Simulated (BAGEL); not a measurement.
# GeH3S (SMILES [S][GeH3]) at UHF/3-21G (density fitting with qzvpp-jkfit)

Aim: the vertical doublet–quartet gap of GeH3S at UHF/3-21G (density fitting with qzvpp-jkfit), from 2 runs. 

Program for the calculation: BAGEL 1.2.2.

1 further run of the same task is left out (set aside as unsound or not needed).

## (1) Starting point

The species is GeH3S (5 atoms), meant as a doublet with charge 0. SMILES: `[S][GeH3]`. The coordinates come from a PBE0-D4/def2-TZVP relaxation.

Bond lengths: S1–Ge2 2.210 Å, Ge2–H3 1.536 Å, Ge2–H4 1.538 Å, Ge2–H5 1.536 Å. Angles: S1–Ge2–H3 110.7°, S1–Ge2–H4 104.4°, S1–Ge2–H5 110.7°, H3–Ge2–H4 110.3°, H3–Ge2–H5 110.4°, H4–Ge2–H5 110.3°.

## (2) A single-point energy at UHF/3-21G (density fitting with qzvpp-jkfit)

input.json reads:

```json
{ "bagel" : [

{
  "title" : "molecule",
  "basis" : "3-21g",
  "df_basis" : "qzvpp-jkfit",
  "angstrom" : "true",
  "geometry" : [
    { "atom" : "S", "xyz" : [    1.402000,   -0.324400,    1.480500 ] },
    { "atom" : "Ge", "xyz" : [   -0.107800,    0.003300,   -0.099700 ] },
    { "atom" : "H", "xyz" : [   -1.018500,    1.187500,    0.257300 ] },
    { "atom" : "H", "xyz" : [    0.717800,    0.325900,   -1.356400 ] },
    { "atom" : "H", "xyz" : [   -0.943600,   -1.265900,   -0.323200 ] }
  ]
},
{ "title" : "uhf", "charge" : 0, "nopen" : 1 },
{ "title" : "print", "file" : "orbitals.molden", "orbitals" : "true" }

]}
```

Command:

```
$ BAGEL_NUM_THREADS=1 BAGEL input.json > input.out
```

What it wrote:

```text
* using 1 threads per process

  ===============================================================
  ===============================================================

  *** Geometry ***

  { "atom" : "S", "xyz" : [      2.649396,     -0.613027,      2.797740 ] },
  { "atom" : "Ge", "xyz" : [     -0.203712,      0.006236,     -0.188406 ] },
  { "atom" : "H", "xyz" : [     -1.924686,      2.244050,      0.486227 ] },
  { "atom" : "H", "xyz" : [      1.356445,      0.615862,     -2.563225 ] },
  { "atom" : "H", "xyz" : [     -1.783146,     -2.392204,     -0.610759 ] },

  Number of auxiliary basis functions:      448

  Since a DF basis is specified, we compute 2- and 3-index integrals:
    o Being stored without compression. Storage requirement is 0.006 GB

  Number of basis functions:       41
  Number of electrons      :       51

    * METHOD: MOLECULE                             0.14

  *** Open-shell HF ***

  === Nuclear Repulsion ===
   164.5744073843

      * DIIS with orbital gradients will be used.

  === UHF iteration (3-21g) ===
      0      -2462.56308093          0.02194912           0.05
      1      -2462.61611201          0.00775648           0.05
      2      -2462.62427689          0.00283621           0.05
      3      -2462.62539667          0.00105037           0.05
      4      -2462.62569583          0.00015176           0.05
      5      -2462.62572514          0.00007972           0.05
      6      -2462.62573913          0.00004820           0.05
      7      -2462.62574310          0.00001679           0.05
      8      -2462.62574289          0.00000555           0.05
      9      -2462.62574339          0.00000283           0.05
     10      -2462.62574357          0.00000136           0.05
     11      -2462.62574359          0.00000025           0.05
     12      -2462.62574359          0.00000009           0.05
     13      -2462.62574359          0.00000004           0.05
     14      -2462.62574359          0.00000003           0.05
     15      -2462.62574359          0.00000002           0.05
     16      -2462.62574359          0.00000001           0.05
     17      -2462.62574359          0.00000001           0.05
     18      -2462.62574359          0.00000001           0.05
    * SCF iteration converged.

    * S^2 (UHF) is 0.7539

    * Permanent dipole moment:
           (    0.658514,    -0.134212,     0.652291) a.u.

    * METHOD: UHF                                  1.07

    * METHOD: PRINT                                0.01

  ===============================================================
```

Wall time 1.3 s (1 thread of Arm Neoverse V1, shared host); peak memory 0.081 GiB.

## (3) The quartet

Changes to input.json since step 2:

```diff
@@ -6,3 +6,3 @@
   "df_basis" : "qzvpp-jkfit",
-  "angstrom" : "true",
+  "angstrom" : true,
   "geometry" : [
@@ -15,4 +15,4 @@
 },
-{ "title" : "uhf", "charge" : 0, "nopen" : 1 },
-{ "title" : "print", "file" : "orbitals.molden", "orbitals" : "true" }
+{ "title" : "uhf", "nopen" : 3 },
+{ "title" : "print", "file" : "orbitals.molden", "orbitals" : true }
```

Command:

```
$ BAGEL_NUM_THREADS=1 BAGEL input.json > input.out
```

What it wrote:

```text
* using 1 threads per process

  ===============================================================
  ===============================================================

  *** Geometry ***

  { "atom" : "S", "xyz" : [      2.649396,     -0.613027,      2.797740 ] },
  { "atom" : "Ge", "xyz" : [     -0.203712,      0.006236,     -0.188406 ] },
  { "atom" : "H", "xyz" : [     -1.924686,      2.244050,      0.486227 ] },
  { "atom" : "H", "xyz" : [      1.356445,      0.615862,     -2.563225 ] },
  { "atom" : "H", "xyz" : [     -1.783146,     -2.392204,     -0.610759 ] },

  Number of auxiliary basis functions:      448

  Since a DF basis is specified, we compute 2- and 3-index integrals:
    o Being stored without compression. Storage requirement is 0.006 GB

  Number of basis functions:       41
  Number of electrons      :       51

    * METHOD: MOLECULE                             0.14

  *** Open-shell HF ***

  === Nuclear Repulsion ===
   164.5744073843

      * DIIS with orbital gradients will be used.

  === UHF iteration (3-21g) ===
      0      -2462.37160575          0.01518876           0.06
      1      -2462.41773502          0.00600874           0.06
      2      -2462.42729242          0.00304387           0.06
      3      -2462.43072535          0.00090560           0.06
      4      -2462.43127915          0.00025126           0.05
      5      -2462.43141912          0.00012022           0.06
      6      -2462.43147282          0.00007509           0.05
      7      -2462.43149230          0.00004788           0.05
      8      -2462.43149429          0.00003068           0.05
      9      -2462.43149448          0.00001447           0.05
     10      -2462.43149555          0.00000855           0.05
     11      -2462.43149594          0.00000458           0.05
     12      -2462.43149603          0.00000163           0.05
     13      -2462.43149603          0.00000039           0.05
     14      -2462.43149603          0.00000016           0.05
     15      -2462.43149603          0.00000009           0.05
     16      -2462.43149603          0.00000004           0.05
     17      -2462.43149603          0.00000002           0.05
     18      -2462.43149603          0.00000001           0.05
     19      -2462.43149603          0.00000001           0.05
    * SCF iteration converged.

    * S^2 (UHF) is 3.7555

    * Permanent dipole moment:
           (   -0.874699,     0.181447,    -0.880214) a.u.

    * METHOD: UHF                                  1.19

    * METHOD: PRINT                                0.00

  ===============================================================
```

Run time: 1.4 s. Hardware: 1 thread of Arm Neoverse V1, shared host; peak memory 0.081 GiB.

## (4) Outcome

At UHF/3-21G (density fitting with qzvpp-jkfit):

| quantity | value |
| --- | --- |
| doublet: total energy | -2462.62574 Eh |
| doublet: dipole moment | 2.38 D |
| doublet: ⟨S²⟩ | 0.754 |
| quartet: total energy | -2462.43150 Eh |
| quartet: dipole moment | 3.19 D |
| quartet: ⟨S²⟩ | 3.756 |
| vertical energy of the quartet above the doublet | 5.286 eV |

**Reading.** At this shape the quartet lies 5.29 eV (510 kJ/mol) above the doublet.
